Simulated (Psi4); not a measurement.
**ZnH2S (SMILES [SH][ZnH]), step by step**

Wanted: a geometry optimisation (singlet ZnH2S, B97-3c/def2-mTZVP), then the energy (doublet ZnH2S+, UB97-3c/def2-mTZVP), then a geometry optimisation (doublet ZnH2S+, UB97-3c/def2-mTZVP), then a single-point energy (singlet ZnH2S, B97-3c/def2-mTZVP) of H2SZn. 

The results are computed with Psi4 1.11.

## (1) The molecule

The species is ZnH2S (4 atoms), meant as a singlet with charge 0. SMILES: `[SH][ZnH]`. All atoms were displaced at random from a relaxed shape. The run starts from this shape.

Bond lengths: S1–Zn2 2.151 Å, S1–H3 1.336 Å, Zn2–H4 1.565 Å. Angles: S1–Zn2–H4 171.3°, Zn2–S1–H3 93.7°.

## (2) A geometry optimisation at B97-3c/def2-mTZVP (density fitting) (run 1)

File h2szn.xyz:

```xyz
4
H2SZn
S     -0.121557    -1.487038     0.362342
Zn    -0.333867     0.476710    -0.489986
H      1.028376    -1.191873     0.974559
H     -0.513975     1.980547    -0.885422
```

File h2szn.py:

```python
import psi4

psi4.set_memory('1600 MB')
psi4.set_num_threads(1)
psi4.set_output_file('output.dat', False)

with open('h2szn.xyz') as f:
    atoms = ''.join(f.readlines()[2:])
geom = psi4.geometry('0 1\n' + atoms + '')

psi4.set_options({
    'reference': 'rks',
})

result, w = psi4.optimize("b97-3c", return_wfn=True)
print(f'total energy {result:.8f} hartree = {result * 27.211386:.5f} eV')
print(geom.to_string(dtype='xyz', units='Angstrom'))
```

Run with:

```console
$ python h2szn.py
```

output.dat:

```text
[...]
  Running in c1 symmetry.
[...]
  Nuclear repulsion =  143.065884936141771
[...]
  Multiplicity = 1
[...]
  Nalpha       = 24
  Nbeta        = 24
[...]
    Number of basis functions: 61
[...]
   @DF-RKS iter   1: -2176.33766184161232    1.93435e-01   7.24559e-02 DIIS/ADIIS
[...]
   @DF-RKS iter   7: -2179.32150662570439   -1.81899e-12   6.40354e-09 DIIS
[...]
  @DF-RKS Final Energy: -2179.32150662570439
   => Energetics <=
    Nuclear Repulsion Energy =            141.5798927979774930
    One-Electron Energy =               -3317.3536576617925675
    Two-Electron Energy =                1094.6276694993575802
    DFT Exchange-Correlation Energy =     -98.1650867437869010
    Empirical Dispersion Energy =          -0.0103245174599666
    VV10 Nonlocal Energy =                  0.0000000000000000
    Total Energy =                      -2179.3215066257043873
[...]
 Multipole Moments:
 ------------------------------------------------------------------------------------
     Multipole            Electronic (a.u.)      Nuclear  (a.u.)        Total (a.u.)
 ------------------------------------------------------------------------------------
 L = 1.  Multiply by 2.5417464519 to convert [e a0] to [Debye]
 Dipole X            :         -1.0226834            1.2778726            0.2551892
 Dipole Y            :          2.1061514           -1.5688049            0.5373465
 Dipole Z            :         -1.2824910            1.2865452            0.0040541
 Magnitude           :                                                    0.5948775
[...]
  -Total Gradient:
     Atom            X                  Y                   Z
    ------   -----------------  -----------------  -----------------
       1        0.000007691155     0.000135558298     0.000006729410
       2        0.000068151611    -0.000132512765    -0.000021062971
       3       -0.000038928215     0.000078524636    -0.000046777602
       4       -0.000015541227     0.000115968489     0.000017104982
[...]
    Final optimized geometry and variables:
    Molecular point group: c1
    Full point group: C1
    Geometry (in Angstrom), charge = 0, multiplicity = 1:
    S            0.139693420280    -1.368077924161     0.491496760911
    ZN          -0.085925756810     0.668254422939    -0.251520299869
    H            1.288335048042    -1.087010930111     1.147167403220
    H           -0.269436032049     2.098449253179    -0.784696205156
[...]
```

Standard output:

```text
Optimizer: Optimization complete!
total energy -2179.32150663 hartree = -59302.35873 eV
4
0 1 H2SZn
S                     0.139693420280    -1.368077924161     0.491496760911
Zn                   -0.085925756810     0.668254422939    -0.251520299869
H                     1.288335048042    -1.087010930111     1.147167403220
H                    -0.269436032049     2.098449253179    -0.784696205156
```

Wall time 38 s (1 thread of Intel Xeon Platinum 8259CL at 2.50GHz (Skylake/Cascade Lake), shared host); peak memory 0.39 GiB.

The path in brief:

| step | energy from the first frame kept (eV) | largest force (eV/Å) |
| --- | --- | --- |
| 0 | 0.0000 | 0.7594 |
| 1 | -0.0244 | 0.2573 |
| 2 | -0.0323 | 0.1107 |
| 3 | -0.0332 | 0.0652 |
| 4 | -0.0335 | 0.0289 |
| 5 | -0.0337 | 0.0123 |
| 6 | -0.0338 | 0.0390 |
| 7 | -0.0334 | 0.0758 |
| 8 | -0.0337 | 0.0190 |
| 9 | -0.0338 | 0.0077 |

After the run. Bond lengths: S1–Zn2 2.179 Å, S1–H3 1.352 Å, Zn2–H4 1.537 Å. Angles: S1–Zn2–H4 179.0°, Zn2–S1–H3 93.4°.

## (3) The doublet cation: a single-point energy at UB97-3c/def2-mTZVP (density fitting) (run 2)

File h2szn.dat:

```
memory 1.6 GB

molecule m {
  1 2
  S     -0.112682    -1.534272     0.290819
  Zn    -0.338301     0.502061    -0.452198
  H      1.035959    -1.253205     0.946490
  H     -0.521812     1.932255    -0.985374
  symmetry c1
}

set reference uks

energy('b97-3c')
```

Run with:

```console
$ psi4 -i h2szn.dat -o h2szn.out -n 1
```

h2szn.out:

```text
[...]
  Running in c1 symmetry.
[...]
  Nuclear repulsion =  141.579867978327172
[...]
  Multiplicity = 2
[...]
  Nalpha       = 24
  Nbeta        = 23
[...]
    Number of basis functions: 61
[...]
   @DF-UKS iter   1: -2176.01874089393232    4.86798e-01   7.21655e-02 ADIIS/DIIS
[...]
   @DF-UKS iter  80: -2178.96996784660814   -1.09408e-08   3.26475e-07 DIIS
[...]
   @S^2 Observed:                7.549071819E-01
[...]
    Orbital Energies [Eh]
    ---------------------
    Alpha Occupied:
       1A   -345.805481     2A    -88.351703     3A    -41.970844
       4A    -37.070824     5A    -37.070225     6A    -37.069631
       7A     -8.038566     8A     -6.072702     9A     -6.066007
      10A     -6.060176    11A     -4.889366    12A     -3.326792
      13A     -3.325777    14A     -3.324246    15A     -0.970504
      16A     -0.708533    17A     -0.687462    18A     -0.686161
      19A     -0.681647    20A     -0.681605    21A     -0.641318
      22A     -0.568519    23A     -0.553388    24A     -0.491157
    Alpha Virtual:
      25A     -0.257335    26A     -0.252095    27A     -0.210185
[...]
  @DF-UKS Final Energy: -2178.96996784660814
   => Energetics <=
    Nuclear Repulsion Energy =            141.5798679783271723
    One-Electron Energy =               -3304.6443143068554491
    Two-Electron Energy =                1081.9997624891261694
    DFT Exchange-Correlation Energy =     -97.8949594883141714
    Empirical Dispersion Energy =          -0.0103245188915735
    VV10 Nonlocal Energy =                  0.0000000000000000
    Total Energy =                      -2178.9699678466081423
[...]
 Multipole Moments:
 ------------------------------------------------------------------------------------
     Multipole            Electronic (a.u.)      Nuclear  (a.u.)        Total (a.u.)
 ------------------------------------------------------------------------------------
 L = 1.  Multiply by 2.5417464519 to convert [e a0] to [Debye]
 Dipole X            :         -0.7954406            1.2778710            0.4824304
 Dipole Y            :          0.8400849           -1.5688067           -0.7287217
 Dipole Z            :         -0.6933632            1.2865453            0.5931821
 Magnitude           :                                                    1.0562383
[...]
```

Run time: 31 s. Hardware: 1 thread of Intel Xeon Platinum 8259CL at 2.50GHz (Skylake/Cascade Lake), shared host; peak memory 0.35 GiB.

## (4) The doublet cation: a structure relaxation at UB97-3c/def2-mTZVP (density fitting) (run 3)

File job.dat:

```
memory 1600 MB

molecule mol {
  1 2
  S     -0.112682    -1.534272     0.290819
  Zn    -0.338301     0.502061    -0.452198
  H      1.035959    -1.253205     0.946490
  H     -0.521812     1.932255    -0.985374
  symmetry c1
}

set {
  reference uks
}

result, w = optimize("b97-3c", return_wfn=True)
```

Run with:

```console
$ psi4 -n 1 job.dat job.out
```

job.out:

```text
[...]
  Running in c1 symmetry.
[...]
  Nuclear repulsion =  141.579867978327172
[...]
  Multiplicity = 2
[...]
  Nalpha       = 24
  Nbeta        = 23
[...]
    Number of basis functions: 61
[...]
   @DF-UKS iter   1: -2176.01874089393232    4.86798e-01   7.21655e-02 DIIS/ADIIS
[...]
   @DF-UKS iter   9: -2178.97596868297296   -1.81899e-12   1.54523e-09 DIIS
[...]
   @S^2 Observed:                7.557355023E-01
[...]
  @DF-UKS Final Energy: -2178.97596868297296
   => Energetics <=
    Nuclear Repulsion Energy =            130.6346827493311764
    One-Electron Energy =               -3283.2523182921004263
    Two-Electron Energy =                1071.5235125086837797
    DFT Exchange-Correlation Energy =     -97.8725681176658782
    Empirical Dispersion Energy =          -0.0092775312212849
    VV10 Nonlocal Energy =                  0.0000000000000000
    Total Energy =                      -2178.9759686829729617
[...]
 Multipole Moments:
 ------------------------------------------------------------------------------------
     Multipole            Electronic (a.u.)      Nuclear  (a.u.)        Total (a.u.)
 ------------------------------------------------------------------------------------
 L = 1.  Multiply by 2.5417464519 to convert [e a0] to [Debye]
 Dipole X            :         -0.8587576            1.3907595            0.5320019
 Dipole Y            :          1.1578935           -1.9156286           -0.7577350
 Dipole Z            :         -0.8781629            1.4440145            0.5658516
 Magnitude           :                                                    1.0850698
[...]
  -Total Gradient:
     Atom            X                  Y                   Z
    ------   -----------------  -----------------  -----------------
       1        0.000026873146    -0.000015132457     0.000012722727
       2       -0.000028526921    -0.000010361100     0.000008116368
       3        0.000024357188     0.000009543824     0.000012773955
       4        0.000023030488    -0.000010642545     0.000003518417
[...]
    Final optimized geometry and variables:
    Molecular point group: c1
    Full point group: C1
    Geometry (in Angstrom), charge = 1, multiplicity = 2:
    S            0.185372051493    -1.491274883216     0.551543377087
    ZN          -0.109195742655     0.731684969251    -0.282253373672
    H            1.341803458052    -1.246572496458     1.225081395221
    H           -0.295925769653     2.142714556895    -0.818034648849
    Psi4 run time: 0:01:15.78
[...]
```

Standard output:

```text
Optimizer: Optimization complete!
```

Run time: 78 s. Hardware: 1 thread of Intel Xeon Platinum 8259CL at 2.50GHz (Skylake/Cascade Lake), shared host; peak memory 0.39 GiB.

Steps, from the record of the run:

```csv
step,energy from the first frame kept (eV),largest force (eV/Å)
0,0.0000,1.8033
1,-0.1113,0.9024
2,-0.1581,0.1602
3,-0.1599,0.0823
4,-0.1609,0.0865
5,-0.1622,0.0788
6,-0.1631,0.0180
7,-0.1632,0.0159
8,-0.1633,0.0036
9,-0.1633,0.0017
```

After the run. Bond lengths: S1–Zn2 2.392 Å, S1–H3 1.360 Å, Zn2–H4 1.521 Å. Angles: S1–Zn2–H4 179.8°, Zn2–S1–H3 96.3°.

## (5) A single-point energy at B97-3c/def2-mTZVP (density fitting) (run 4)

File job.in:

```
memory 1600 mb

molecule molecule1 {
  0 1
  S     -0.067003    -1.657469     0.350866
  Zn    -0.361571     0.565491    -0.482931
  H      1.089428    -1.412766     1.024404
  H     -0.548301     1.976521    -1.018712
  units angstrom
  symmetry c1
}


e, wfn = energy("b97-3c", return_wfn=True)
print_variables()
```

Run with:

```console
$ psi4 -i job.in -o job.out -n 1
```

job.out:

```text
[...]
  Running in c1 symmetry.
[...]
  Nuclear repulsion =  130.634671149754581
[...]
  Multiplicity = 1
[...]
  Nalpha       = 24
  Nbeta        = 24
[...]
    Number of basis functions: 61
[...]
   @DF-RKS iter   1: -2176.37174579908697   -4.08992e-02   7.21782e-02 ADIIS/DIIS
[...]
   @DF-RKS iter  11: -2179.31387667462059   -1.91003e-08   3.60219e-07 DIIS
[...]
    Orbital Energies [Eh]
    ---------------------
    Doubly Occupied:
       1A   -345.575051     2A    -88.009284     3A    -41.738983
       4A    -36.839373     5A    -36.838875     6A    -36.837452
       7A     -7.698827     8A     -5.729518     9A     -5.725512
      10A     -5.719432    11A     -4.657547    12A     -3.096371
      13A     -3.095035    14A     -3.090619    15A     -0.630026
      16A     -0.466883    17A     -0.452747    18A     -0.452746
      19A     -0.450923    20A     -0.449360    21A     -0.348084
      22A     -0.314530    23A     -0.251731    24A     -0.207165
[...]
  @DF-RKS Final Energy: -2179.31387667462059
   => Energetics <=
    Nuclear Repulsion Energy =            130.6346711497545812
    One-Electron Energy =               -3295.4840150002964947
    Two-Electron Energy =                1083.6778019174164456
    DFT Exchange-Correlation Energy =     -98.1330572103562133
    Empirical Dispersion Energy =          -0.0092775311387609
    VV10 Nonlocal Energy =                  0.0000000000000000
    Total Energy =                      -2179.3138766746205874
[...]
 Multipole Moments:
 ------------------------------------------------------------------------------------
     Multipole            Electronic (a.u.)      Nuclear  (a.u.)        Total (a.u.)
 ------------------------------------------------------------------------------------
 L = 1.  Multiply by 2.5417464519 to convert [e a0] to [Debye]
 Dipole X            :         -1.1981318            1.3907595            0.1926276
 Dipole Y            :          2.7294872           -1.9156278            0.8138594
 Dipole Z            :         -1.5528884            1.4440151           -0.1088732
 Magnitude           :                                                    0.8434014
[...]
```

It took 6.9 s on 1 thread of Intel Xeon Platinum 8259CL at 2.50GHz (Skylake/Cascade Lake), shared host; peak memory 0.35 GiB.

## (6) What came out

| quantity | value |
| --- | --- |
| run 1, B97-3c/def2-mTZVP: total energy at the end | -2179.32151 Eh |
| run 1, B97-3c/def2-mTZVP: dipole moment | 1.51 D |
| run 1, B97-3c/def2-mTZVP: HOMO energy | -5.95 eV |
| run 1, B97-3c/def2-mTZVP: LUMO energy | -0.92 eV |
| run 1, B97-3c/def2-mTZVP: HOMO–LUMO gap | 5.03 eV |
| doublet cation, run 2: total energy | -2178.96997 Eh |
| doublet cation, run 2: HOMO energy (highest over α and β) | -13.21 eV |
| doublet cation, run 2: LUMO energy (lowest over α and β) | -13.12 eV |
| doublet cation, run 2: ⟨S²⟩ | 0.755 |
| doublet cation, run 3: total energy at the end | -2178.97597 Eh |
| doublet cation, run 3: HOMO energy (highest over α and β) | -13.20 eV |
| doublet cation, run 3: LUMO energy (lowest over α and β) | -12.82 eV |
| doublet cation, run 3: ⟨S²⟩ | 0.756 |
| run 4, B97-3c/def2-mTZVP: total energy | -2179.31388 Eh |
| run 4, B97-3c/def2-mTZVP: dipole moment | 2.14 D |
| run 4, B97-3c/def2-mTZVP: HOMO energy | -5.64 eV |
| run 4, B97-3c/def2-mTZVP: LUMO energy | -1.51 eV |
| run 4, B97-3c/def2-mTZVP: HOMO–LUMO gap | 4.13 eV |
| adiabatic ionisation energy (to the doublet cation, no zero-point term) | 9.403 eV |

In words: The adiabatic ionisation energy (to the doublet cation, no zero-point term) is 9.40 eV (907 kJ/mol). The optimisation (run 1, B97-3c/def2-mTZVP) took 10 steps and changed the energy by -0.034 eV. The optimisation (doublet cation, run 3) took 10 steps and changed the energy by -0.163 eV.
